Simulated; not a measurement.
# Li5Y3: one candidate of a structure search

Aim: relax a trial structure of Li5Y3 and see where it ends.

Method: DFT PBE, scalar-relativistic, plane waves, PAW.

### Step 1. Starting point

It takes space group Pm-3m (No. 221, cubic). Conventional cell: a = 4.578 Å, b = 4.578 Å, c = 4.578 Å, α = 90.00°, β = 90.00°, γ = 90.00°. Li (site symmetry 4/mmm) has 2 Li at 2.29 Å and 4 Y at 2.29 Å as nearest neighbours. Around Li (site symmetry m-3m) lie 6 Li at 2.29 Å. Li (site symmetry m-3m) is surrounded by 6 Y at 2.29 Å. Around Y (site symmetry 4/mmm) lie 6 Li at 2.29 Å.

As a file:

```cif
data_structure
_symmetry_space_group_name_H-M 'Pm-3m'
_symmetry_Int_Tables_number 221
_cell_length_a 4.5775
_cell_length_b 4.5775
_cell_length_c 4.5775
_cell_angle_alpha 90.000
_cell_angle_beta 90.000
_cell_angle_gamma 90.000
_cell_volume 95.92
loop_
_atom_site_label
_atom_site_type_symbol
_atom_site_symmetry_multiplicity
_atom_site_Wyckoff_symbol
_atom_site_fract_x
_atom_site_fract_y
_atom_site_fract_z
_atom_site_occupancy
Li1 Li 3 d 0.50000 0.00000 0.00000 1
Li2 Li 1 a 0.00000 0.00000 0.00000 1
Li3 Li 1 b 0.50000 0.50000 0.50000 1
Y1 Y 3 c 0.00000 0.50000 0.50000 1
```

The cell is invented: random cell by space group and Wyckoff sites (Pm-3m, No. 221). The dimensions are guesses.

### Step 2. A first look at the guess

Input file input.yaml:

```yaml
crystal:
  lattice:
    - [4.5775297, 0.0, 0.0]
    - [0.0, 4.5775297, 0.0]
    - [0.0, 0.0, 4.5775297]
  atoms:
    - { symbol: Li, position: [0.5, 0.0, 0.0] }
    - { symbol: Li, position: [0.0, 0.5, 0.0] }
    - { symbol: Li, position: [0.0, 0.0, 0.5] }
    - { symbol: Li, position: [0.0, 0.0, 0.0] }
    - { symbol: Li, position: [0.5, 0.5, 0.5] }
    - { symbol: "Y", position: [0.0, 0.5, 0.5] }
    - { symbol: "Y", position: [0.5, 0.0, 0.5] }
    - { symbol: "Y", position: [0.5, 0.5, 0.0] }
basis:
  ecutwfc: 420
kpoints:
  mp_grid: { grid: [4, 4, 4] }
hamiltonian:
  xc: pbe
scf:
  occupations: { method: gaussian, width: 0.1 }
  lower_state_search: "off"
output:
  forces: true
  stress: true
  eigenvalues: true
```

Started as:

```bash
dft run input.yaml --threads 1 --pin off --max-ram 2048MiB --backend cpu --events-out ev --progress --plain --runs-dir out
```

What it wrote, shortened:

```text
Warning: RAYON_NUM_THREADS=1 ignored (pool sized by the plan → 1); use --threads N
[...]
Pseudopotentials: kind: paw
Pseudopotential: Li, paw, valence charge 3, recommended cutoff 420 eV (normal), Li.paw
Pseudopotential: Y, paw, valence charge 11, recommended cutoff 420 eV (normal), Y.paw
Functional definition: PBE
[...]
Crystal: 8 atoms, lattice volume = 95.917 Å³
Basis set: ecut = 420 eV, 1863 PW (Γ), exchange–correlation on 64×64×64 points (8 copies of the dense FFT grid, shifted against one another)
Bands: 32, of which v1, the nominal top of the filled ones, is band 24 counted from 1 (23 counted from 0)
Symmetry: 48 space group operations
Space group: Pm-3m (ITA 221), of the structure as read, at distance tolerance 4.6e-5 Å
k-points: 10 of 64
[...]
SCF iter   1: F=—  HF=-12553.305206 eV  |F-HF|=—  |Δ(HF+E_count)|=         —  Δρ=6.02e-3  dr2=3.35e-2  ethr=1.77e-3  ⟨swp⟩=6.4  Hψ=1409  notcnv=0
[...]
SCF iter   6: F=-12553.293763 eV  HF=-12553.293763 eV  |F-HF|=6.38e-9  |Δ(HF+E_count)|=   3.49e-8  Δρ=8.25e-6  dr2=3.80e-8  ethr=2.08e-10  ⟨swp⟩=8.2  Hψ=1294  notcnv=0
[...]
SCF converged after 6 iterations
Free energy (F): -12553.293763 eV
[...]
E sigma→0 (E₀):  -12553.279480 eV
Entropy (-TS):   -0.028566 eV (-3.571 meV/atom)
Fermi energy:    12.805100 eV
[...]
--- Forces (eV/Å), atoms counted from 1 ---
  atom   1  Li     0.00000000    -0.00000000     0.00000000
  atom   2  Li     0.00000000    -0.00000000    -0.00000000
  atom   3  Li     0.00000000     0.00000000     0.00000000
  atom   4  Li    -0.00000000    -0.00000000     0.00000000
  atom   5  Li     0.00000000     0.00000000     0.00000000
  atom   6  Y      0.00000000     0.00000000    -0.00000000
  atom   7  Y      0.00000000    -0.00000000     0.00000000
  atom   8  Y      0.00000000    -0.00000000    -0.00000000
[...]
--- Stress (GPa, compression-positive) ---
       56.836989      -0.000000       0.000000
       -0.000000      56.836989       0.000000
        0.000000       0.000000      56.836989
  P = ⅓ Tr σ = 56.8370 GPa (568.370 kbar)
--- Band table (eV; the first three rows and the last of 10) ---
[...]
```

Run time: 1.7 s. Hardware: 1 thread of Arm Neoverse V2, shared host; peak memory 0.33 GiB.

The probe gives pressure 56.8 GPa, largest force 0.00 eV/Å, gap on this mesh none (metal). A guess like this is first relaxed loosely on the coarse mesh.

### Step 3. A loose first relaxation

Changes to input.yaml since step 2:

```diff
@@ -27 +27,6 @@
   eigenvalues: true
+relax:
+  adjacent_minimum: "off"
+  f_tol: 0.04
+  max_steps: 70
+  cell: { stress_tol: 0.4 }
```

Started as:

```bash
dft run input.yaml --threads 1 --pin off --max-ram 2048MiB --backend cpu --events-out ev --progress --plain --runs-dir out
```

What it wrote:

```text
Warning: RAYON_NUM_THREADS=1 ignored (pool sized by the plan → 1); use --threads N
Engine: dft, aarch64-unknown-linux-gnu
[... 4 set-up lines as earlier in the session ...]
  parameter kappa = 0.804
  parameter beta = 0.06672455060314922
  exchange = pbe_x(kappa = kappa, mu = beta*pi^2/3)
  correlation = pbe_c(beta = beta)
Crystal: 8 atoms, lattice volume = 95.917 Å³
Basis set: ecut = 420 eV, 1863 PW (Γ), exchange–correlation on 64×64×64 points (8 copies of the dense FFT grid, shifted against one another)
Bands: 32, of which v1, the nominal top of the filled ones, is band 24 counted from 1 (23 counted from 0)
[... 2 set-up lines as earlier in the session ...]
k-points: 10 of 64
Non-local potential: Li, projectors of the file, l = 0: 3, l = 1: 2, l = 2: 1
Non-local potential: Y, projectors of the file, l = 0: 3, l = 1: 2, l = 2: 2, l = 3: 1
PAW form: soft (Blöchl's): semilocal exchange-correlation on the pseudo side does not see the compensation charge
PAW one-centre angular grid: Li, 110 points (default); XC on 64 Gauss nodes
PAW one-centre angular grid: Y, 590 points (default); XC on 64 Gauss nodes
Initial density: superposition of atomic densities (neutral atoms: chi_scale 0, normalization atom), corrected by the library's trained network
Initial wavefunctions: pseudopotential atomic-orbital guess
Functional: x = pbe(κ = 0.804, μ = 0.2195149727645171), c = pbe(β = 0.06672455060314922)
SCF iter   1: F=—  HF=-12553.305206 eV  |F-HF|=—  |Δ(HF+E_count)|=         —  Δρ=6.02e-3  dr2=3.35e-2  ethr=1.77e-3  ⟨swp⟩=6.4  Hψ=1409  notcnv=0
preconditioner: auto → Kerker (q_TF=auto, 2.431 Å⁻¹)  [metal: Δε(μ)=0.044 eV  Ē_g=3.115 eV  σ=0.100 eV  W_gap=0.24  n_scr=26 (ndim 8)  ℏωp=14.2 eV  f_vac=0.000  D(μ)=5.66/eV (n_scr^D=56)]
SCF iter   2: F=—  HF=-12553.297295 eV  |F-HF|=—  |Δ(HF+E_count)|=   7.91e-3  Δρ=3.68e-3  dr2=1.22e-2  ethr=6.98e-5  ⟨swp⟩=1.0  Hψ=400  notcnv=0
SCF iter   3: F=—  HF=-12553.293972 eV  |F-HF|=—  |Δ(HF+E_count)|=   3.32e-3  Δρ=7.18e-4  dr2=6.44e-4  ethr=2.55e-5  ⟨swp⟩=2.3  Hψ=436  notcnv=0  defer=1
SCF iter   4: F=—  HF=-12553.293799 eV  |F-HF|=—  |Δ(HF+E_count)|=   1.73e-4  Δρ=1.57e-4  dr2=2.76e-5  ethr=1.34e-6  ⟨swp⟩=2.1  Hψ=431  notcnv=0  defer=1
SCF iter   5: F=—  HF=-12553.293763 eV  |F-HF|=—  |Δ(HF+E_count)|=   3.59e-5  Δρ=2.77e-5  dr2=7.48e-7  ethr=5.75e-8  ⟨swp⟩=2.0  Hψ=449  notcnv=0  defer=1
SCF iter   6: F=-12553.293763 eV  HF=-12553.293763 eV  |F-HF|=6.38e-9  |Δ(HF+E_count)|=   3.49e-8  Δρ=8.25e-6  dr2=3.80e-8  ethr=2.08e-10  ⟨swp⟩=8.2  Hψ=1294  notcnv=0
SCF 1 converged in 6 iterations: F = -12553.293763 eV  dr2 = 3.80e-8
relax step   1: F+E_penalty+E_count = -12553.29376318 eV  Δ(F+E_penalty+E_count) = +0.000e0 eV  max|allowed force component| = 3.160e-29 eV/Å  Δτ_max = 0.0000 Å  P = +56.837 GPa  Ω = 95.917 Å³  (6 SCF iters, dr2 threshold 1.00e-7 eV, accepted)
Crystal: 8 atoms, lattice volume = 110.639 Å³
Basis set: ecut = 420 eV, 2109 PW (Γ), exchange–correlation on 64×64×64 points (8 copies of the dense FFT grid, shifted against one another)
Initial density: handed on by an earlier stage of this run
Initial wavefunctions: those handed on with the density
iter 1 solved again at ethr=1.15e-4 eV; its pass at ethr=3.10e-3 eV (dr2=5.51e-2 eV) is discarded
SCF iter   1: F=—  HF=-12557.596832 eV  |F-HF|=—  |Δ(HF+E_count)|=         —  Δρ=6.66e-3  dr2=5.60e-2  ethr=1.15e-4  ⟨swp⟩=1.0  Hψ=1609  notcnv=0
preconditioner: auto → Kerker (q_TF=auto, 2.374 Å⁻¹)  [metal: Δε(μ)=0.053 eV  Ē_g=2.845 eV  σ=0.100 eV  W_gap=0.29  n_scr=26 (ndim 8)  ℏωp=13.2 eV  f_vac=0.000  D(μ)=7.58/eV (n_scr^D=80)]
SCF iter   2: F=—  HF=-12557.581778 eV  |F-HF|=—  |Δ(HF+E_count)|=   1.51e-2  Δρ=3.91e-3  dr2=2.20e-2  ethr=1.15e-4  ⟨swp⟩=1.0  Hψ=320  notcnv=0
SCF iter   3: F=—  HF=-12557.574314 eV  |F-HF|=—  |Δ(HF+E_count)|=   7.46e-3  Δρ=7.31e-4  dr2=8.57e-4  ethr=4.58e-5  ⟨swp⟩=2.4  Hψ=501  notcnv=0
SCF iter   4: F=—  HF=-12557.574092 eV  |F-HF|=—  |Δ(HF+E_count)|=   2.22e-4  Δρ=1.36e-4  dr2=2.23e-5  ethr=1.79e-6  ⟨swp⟩=2.1  Hψ=432  notcnv=0
SCF iter   5: F=—  HF=-12557.574068 eV  |F-HF|=—  |Δ(HF+E_count)|=   2.44e-5  Δρ=5.21e-5  dr2=4.22e-6  ethr=4.65e-8  ⟨swp⟩=2.0  Hψ=368  notcnv=0
SCF iter   6: F=-12557.574067 eV  HF=-12557.574067 eV  |F-HF|=7.78e-8  |Δ(HF+E_count)|=   6.81e-7  Δρ=9.39e-6  dr2=1.52e-7  ethr=1.67e-9  ⟨swp⟩=5.6  Hψ=1332  notcnv=0
SCF 2 converged in 6 iterations: F = -12557.574067 eV  dr2 = 1.52e-7
relax step   2: F+E_penalty+E_count = -12557.57406728 eV  Δ(F+E_penalty+E_count) = -4.280e0 eV  max|allowed force component| = 9.010e-30 eV/Å  Δτ_max = 0.0000 Å  P = +37.779 GPa  Ω = 110.639 Å³  energy of the carried Pulay correction = -7.692e-4 eV  (6 SCF iters, dr2 threshold 8.00e-7 eV, accepted)
Crystal: 8 atoms, lattice volume = 126.796 Å³
Basis set: ecut = 420 eV, 2517 PW (Γ), exchange–correlation on 64×64×64 points (8 copies of the dense FFT grid, shifted against one another)
iter 1 solved again at ethr=7.80e-5 eV; its pass at ethr=3.10e-3 eV (dr2=3.74e-2 eV) is discarded
SCF iter   1: F=—  HF=-12560.683627 eV  |F-HF|=—  |Δ(HF+E_count)|=         —  Δρ=4.90e-3  dr2=3.83e-2  ethr=7.80e-5  ⟨swp⟩=2.0  Hψ=1867  notcnv=0
preconditioner: auto → Resta (q_TF=auto, 2.320 Å⁻¹)  ε∞=22.6  [insulator: Δε(μ)=0.151 eV  Ē_g=2.656 eV  σ=0.100 eV  W_gap=0.54  n_scr=26 (ndim 8)  ℏωp=12.3 eV  f_vac=0.000  D(μ)=9.77/eV (n_scr^D=92)  ε∞_Penn≈22.6]
SCF iter   2: F=—  HF=-12560.674028 eV  |F-HF|=—  |Δ(HF+E_count)|=   9.60e-3  Δρ=2.93e-3  dr2=1.45e-2  ethr=7.80e-5  ⟨swp⟩=1.0  Hψ=320  notcnv=0
SCF iter   3: F=—  HF=-12560.669935 eV  |F-HF|=—  |Δ(HF+E_count)|=   4.09e-3  Δρ=5.89e-4  dr2=5.35e-4  ethr=3.02e-5  ⟨swp⟩=2.3  Hψ=520  notcnv=0
SCF iter   4: F=—  HF=-12560.669928 eV  |F-HF|=—  |Δ(HF+E_count)|=   6.69e-6  Δρ=2.30e-4  dr2=6.28e-5  ethr=1.11e-6  ⟨swp⟩=2.0  Hψ=502  notcnv=0
SCF iter   5: F=—  HF=-12560.669907 eV  |F-HF|=—  |Δ(HF+E_count)|=   2.19e-5  Δρ=3.01e-5  dr2=2.12e-6  ethr=1.31e-7  ⟨swp⟩=2.0  Hψ=519  notcnv=0
SCF iter   6: F=-12560.669906 eV  HF=-12560.669906 eV  |F-HF|=1.30e-7  |Δ(HF+E_count)|=   6.49e-7  Δρ=1.01e-5  dr2=1.99e-7  ethr=1.67e-9  ⟨swp⟩=6.3  Hψ=1379  notcnv=0
SCF 3 converged in 6 iterations: F = -12560.669906 eV  dr2 = 1.99e-7
relax step   3: F+E_penalty+E_count = -12560.66990583 eV  Δ(F+E_penalty+E_count) = -3.096e0 eV  max|allowed force component| = 4.168e-30 eV/Å  Δτ_max = 0.0000 Å  P = +24.544 GPa  Ω = 126.796 Å³  energy of the carried Pulay correction = -1.497e-3 eV  (6 SCF iters, dr2 threshold 8.00e-7 eV, accepted)
[... from here on, the SCF cycles and remarks between the steps are left out ...]
relax step   4: F+E_penalty+E_count = -12562.82137905 eV  Δ(F+E_penalty+E_count) = -2.151e0 eV  max|allowed force component| = 1.371e-29 eV/Å  Δτ_max = 0.0000 Å  P = +15.353 GPa  Ω = 144.455 Å³  energy of the carried Pulay correction = -2.183e-3 eV  (6 SCF iters, dr2 threshold 8.00e-7 eV, accepted)
relax step   5: F+E_penalty+E_count = -12564.25040166 eV  Δ(F+E_penalty+E_count) = -1.429e0 eV  max|allowed force component| = 1.479e-29 eV/Å  Δτ_max = 0.0000 Å  P = +8.777 GPa  Ω = 163.681 Å³  energy of the carried Pulay correction = -2.828e-3 eV  (6 SCF iters, dr2 threshold 8.00e-7 eV, accepted)
relax step   6: F+E_penalty+E_count = -12565.03287618 eV  Δ(F+E_penalty+E_count) = -7.825e-1 eV  max|allowed force component| = 1.021e-29 eV/Å  Δτ_max = 0.0000 Å  P = +3.183 GPa  Ω = 185.098 Å³  energy of the carried Pulay correction = -3.447e-3 eV  (6 SCF iters, dr2 threshold 8.00e-7 eV, accepted)
relax step   7: F+E_penalty+E_count = -12565.17734784 eV  Δ(F+E_penalty+E_count) = -1.445e-1 eV  max|allowed force component| = 1.213e-29 eV/Å  Δτ_max = 0.0000 Å  P = +0.032 GPa  Ω = 199.956 Å³  energy of the carried Pulay correction = -3.826e-3 eV  (5 SCF iters, dr2 threshold 8.00e-7 eV, accepted)
relax step   8: F+E_penalty+E_count = -12565.47412070 eV  Δ(F+E_penalty+E_count) = -2.968e-1 eV  max|allowed force component| = 1.357e-29 eV/Å  Δτ_max = 0.0000 Å  P = +1.887 GPa  Ω = 199.956 Å³  stress off target by 1.89e0 GPa  SCF on the basis re-selected at this cell (its energy is not comparable with the rows above)  (6 SCF iters)
relax step   9: F+E_penalty+E_count = -12565.54939179 eV  Δ(F+E_penalty+E_count) = -7.527e-2 eV  max|allowed force component| = 1.023e-29 eV/Å  Δτ_max = 0.0000 Å  P = +0.629 GPa  Ω = 209.727 Å³  energy of the carried Pulay correction = -1.666e-4 eV  (5 SCF iters, dr2 threshold 8.00e-7 eV, accepted)
relax step  10: F+E_penalty+E_count = -12565.56036331 eV  Δ(F+E_penalty+E_count) = -1.097e-2 eV  max|allowed force component| = 1.931e-29 eV/Å  Δτ_max = 0.0000 Å  P = +0.002 GPa  Ω = 215.462 Å³  energy of the carried Pulay correction = -2.654e-4 eV  (5 SCF iters, dr2 threshold 8.00e-7 eV, accepted)
Basis set: ecut = 420 eV, 4169 PW (Γ), exchange–correlation on 90×90×90 points (8 copies of the dense FFT grid, shifted against one another)
iter 1 solved again at ethr=7.55e-8 eV; its pass at ethr=3.10e-3 eV (dr2=3.62e-5 eV) is discarded
SCF iter   1: F=—  HF=-12565.560444 eV  |F-HF|=—  |Δ(HF+E_count)|=         —  Δρ=1.18e-4  dr2=1.02e-6  ethr=7.55e-8  ⟨swp⟩=3.9  Hψ=2145  notcnv=0
preconditioner: auto → Kerker (q_TF=auto, 2.124 Å⁻¹)  [metal: Δε(μ)=0.020 eV  Ē_g=2.010 eV  σ=0.100 eV  W_gap=0.11  n_scr=32 (ndim 8)  ℏωp=9.5 eV  f_vac=0.000  D(μ)=10.76/eV (n_scr^D=92)]
SCF iter   2: F=—  HF=-12565.560518 eV  |F-HF|=—  |Δ(HF+E_count)|=   7.45e-5  Δρ=5.96e-5  dr2=2.49e-7  ethr=2.12e-9  ⟨swp⟩=2.0  Hψ=565  notcnv=0
SCF iter   3: F=—  HF=-12565.560564 eV  |F-HF|=—  |Δ(HF+E_count)|=   4.52e-5  Δρ=2.24e-6  dr2=9.62e-9  ethr=5.19e-10  ⟨swp⟩=2.1  Hψ=573  notcnv=0
SCF iter   4: F=-12565.560564 eV  HF=-12565.560564 eV  |F-HF|=4.58e-10  |Δ(HF+E_count)|=   3.31e-8  Δρ=6.65e-7  dr2=2.15e-9  ethr=1.07e-11  ⟨swp⟩=5.5  Hψ=1048  notcnv=0
SCF 11 converged in 4 iterations: F = -12565.560564 eV  dr2 = 2.15e-9
relax step  11: F+E_penalty+E_count = -12565.56056367 eV  Δ(F+E_penalty+E_count) = -2.004e-4 eV  max|allowed force component| = 1.268e-29 eV/Å  Δτ_max = 0.0000 Å  P = +0.001 GPa  Ω = 215.462 Å³  stress off target by 7.24e-4 GPa  SCF on the basis re-selected at this cell (its energy is not comparable with the rows above)  (4 SCF iters)
basis re-selected at this cell: Δ(F+E_penalty+E_count) = -2.004e-4 eV, ΔP = -0.001 GPa vs the last step (what re-selecting the basis moved, of the pressure what is left beyond the Pulay correction that the steps carried, after the strain that the cell walked since its last selection, with what the two solves' SCF thresholds leave and, on support functions, any second-order correction that the steps lacked; it is no measure of the basis error at this ecutwfc). The dense FFT grid was sized anew with the basis: this SCF ran on 45×45×45 points, the steps before it on 40×40×40, so part of this shift can come from that change (see relax.cell in the input reference). This SCF's stress stands 7.24e-4 GPa from its target on what of the cell is left free (relax.cell.stress_tol is 4.00e-1 GPa) and its largest allowed force component is 1.27e-29 eV/Å (relax.f_tol is 4.00e-2 eV/Å): within both
SCF converged after 4 iterations
Free energy (F): -12565.560564 eV
Harris-Foulkes:  -12565.560564 eV  (|F-HF|=4.58e-10)
Internal energy: -12565.506764 eV  (E = F + TS)
E sigma→0 (E₀):  -12565.533664 eV
Entropy (-TS):   -0.053800 eV (-6.725 meV/atom)
Fermi energy:    4.536248 eV
--- Per-component energies (eV) ---
  E_band       = -945.556815
  E_kinetic    = 1013.277681
  E_local      = -2977.500315  (includes V_loc(G=0)·N_el)
  E_nonlocal   = -16.476592
  E_hartree    = 956.407467
  E_xc         = -565.420076
  E_vxc        = -655.310622  (∫ρ·V_xc dr)
  E_paw        = -8580.871061  (= ΣΔE_a)
  E_vpaw       = -222.362922  (= ΣTr[D̂ρ^β])
  E_aug_tail   = 0.000050  (compensation charges beyond the density's cutoff)
  E_ewald      = -2394.923919
  E_smearing   = -0.053800  (= −TS)
  E_closure    = 0.000000  (closes the sum)
  Σ components = -12565.560564   (vs F -12565.560564, Δ=0.00e0)
--- Forces (eV/Å), atoms counted from 1 ---
  atom   1  Li    -0.00000000     0.00000000     0.00000000
  atom   2  Li    -0.00000000     0.00000000     0.00000000
  atom   3  Li     0.00000000    -0.00000000     0.00000000
  atom   4  Li     0.00000000    -0.00000000    -0.00000000
  atom   5  Li     0.00000000    -0.00000000     0.00000000
  atom   6  Y      0.00000000    -0.00000000    -0.00000000
  atom   7  Y      0.00000000    -0.00000000    -0.00000000
  atom   8  Y     -0.00000000    -0.00000000     0.00000000
  max |Σ_I F_I| component: 7.99e-30 eV/Å
--- Stress (GPa, compression-positive) ---
        0.000724       0.000000      -0.000000
        0.000000       0.000724       0.000000
       -0.000000       0.000000       0.000724
  P = ⅓ Tr σ = 0.0007 GPa (0.007 kbar)
--- Band table (eV; the first three rows and the last of 10) ---
  k-point 0: bands = ["-42.0912", "-42.0905", "-42.0905", "-41.7300", "-41.2277", "-38.9718", "-38.9664", "-38.9664", "-18.9663", "-18.9663", "-18.9663", "-18.9474", "-18.9474", "-18.9474", "-18.8440", "-18.8440", "-18.8440", "0.5973", "3.5248", "3.8038", "3.8038", "4.2180", "4.2180", "4.2180", "4.5699", "4.5699", "4.5699", "6.3503", "6.3503", "6.3503", "6.8940", "6.8940"]
  k-point 1: bands = ["-42.0910", "-42.0906", "-42.0905", "-41.7300", "-41.2276", "-38.9712", "-38.9672", "-38.9665", "-18.9627", "-18.9627", "-18.9612", "-18.9488", "-18.9488", "-18.9468", "-18.8483", "-18.8463", "-18.8463", "0.8612", "2.8254", "3.7507", "4.0547", "4.1587", "4.1587", "4.5475", "4.5475", "4.6481", "4.6757", "5.9838", "6.0259", "6.1433", "6.2247", "6.2247"]
  k-point 2: bands = ["-42.0909", "-42.0907", "-42.0905", "-41.7301", "-41.2276", "-38.9702", "-38.9684", "-38.9666", "-18.9573", "-18.9573", "-18.9556", "-18.9520", "-18.9520", "-18.9463", "-18.8530", "-18.8486", "-18.8486", "1.4589", "1.8670", "4.0195", "4.1021", "4.1021", "4.5279", "4.5279", "4.6959", "4.8136", "4.9396", "4.9697", "5.1100", "5.9107", "6.1009", "6.1009"]
  k-point 9: bands = ["-42.0906", "-42.0906", "-42.0906", "-41.7301", "-41.2274", "-38.9687", "-38.9687", "-38.9687", "-18.9781", "-18.9781", "-18.9781", "-18.9233", "-18.9233", "-18.9233", "-18.9076", "-18.8252", "-18.8252", "2.5480", "2.5480", "2.5480", "2.9240", "4.0904", "4.0904", "4.0904", "4.1495", "4.8937", "4.8937", "4.8937", "5.3667", "5.3667", "5.3667", "6.5422"]
--- Relaxed structure (9 steps of the walk, 9 accepted, 2 SCFs on fresh bases) ---
  F+E_penalty+E_count = -12565.56056367 eV   max|allowed force component| = 1.268e-29 eV/Å   (the final SCF, on the basis selected at the relaxed cell)
  cell:  # Å, volume = 215.4624 Å³
    - [5.995018066058034, 1.6691627950226204e-33, 2.953092581393761e-33]
    - [1.2841883951283184e-34, 5.995018066058034, -1.0271626370065259e-33]
    - [1.4123486258839729e-33, 5.135813185032628e-34, 5.995018066058034]
  atoms:
    - { symbol: Li, position: [0.5, -4.998975035758555e-36, 2.328289743211086e-37] }
    - { symbol: Li, position: [-2.3351376537325027e-36, 0.5, 2.3282897423404064e-37] }
    - { symbol: Li, position: [-2.7734039582851046e-36, 1.2463198035148449e-36, 0.5] }
    - { symbol: Li, position: [3.7663510548112795e-37, 2.6022061853241104e-37, 2.3282897430698953e-37] }
    - { symbol: Li, position: [0.5, 0.5, 0.5] }
    - { symbol: Y, position: [2.9446017353141598e-37, 0.5, 0.5] }
    - { symbol: Y, position: [0.5, 4.7935377062510164e-37, 0.5] }
    - { symbol: Y, position: [0.5, 0.5, 2.3282897428422447e-37] }
```

Wall time 28 s (1 thread of Arm Neoverse V2, shared host); peak memory 0.44 GiB.

Relaxation path:

```
step  energy from step 1 (eV/cell)  largest force component (eV/Å)  pressure (GPa)  volume (Å³)
   1                        0.0000                          0.0000           56.84        95.92
   2                       -4.2803                          0.0000           37.78       110.64
   3                       -7.3761                          0.0000           24.54       126.80
   4                       -9.5276                          0.0000           15.35       144.45
   5                      -10.9566                          0.0000            8.78       163.68
   6                      -11.7391                          0.0000            3.18       185.10
   7                      -11.8836                          0.0000            0.03       199.96
   8                      -12.1804                          0.0000            1.89       199.96
   9                      -12.2556                          0.0000            0.63       209.73
  10                      -12.2666                          0.0000            0.00       215.46
  11                      -12.2668                          0.0000            0.00       215.46
```

Step 1 is the start. Steps 8, 11 each repeat the geometry before them on a plane-wave basis chosen anew, so the energy can jump there without any move.

|  | before | after | change |
| --- | --- | --- | --- |
| a (Å) | 4.578 | 5.995 | +31.0 % |
| b (Å) | 4.578 | 5.995 | +31.0 % |
| c (Å) | 4.578 | 5.995 | +31.0 % |
| volume (Å³/atom) | 11.99 | 26.93 | +124.6 % |
| shortest distance (Å) | 2.289 | 2.998 | +31.0 % |
| space group (0.01 Å) | Pm-3m | Pm-3m | same |

The run keeps the 48 symmetry operations of the start, so it could not have lowered the symmetry.

(Continued in part 2 of 2.)
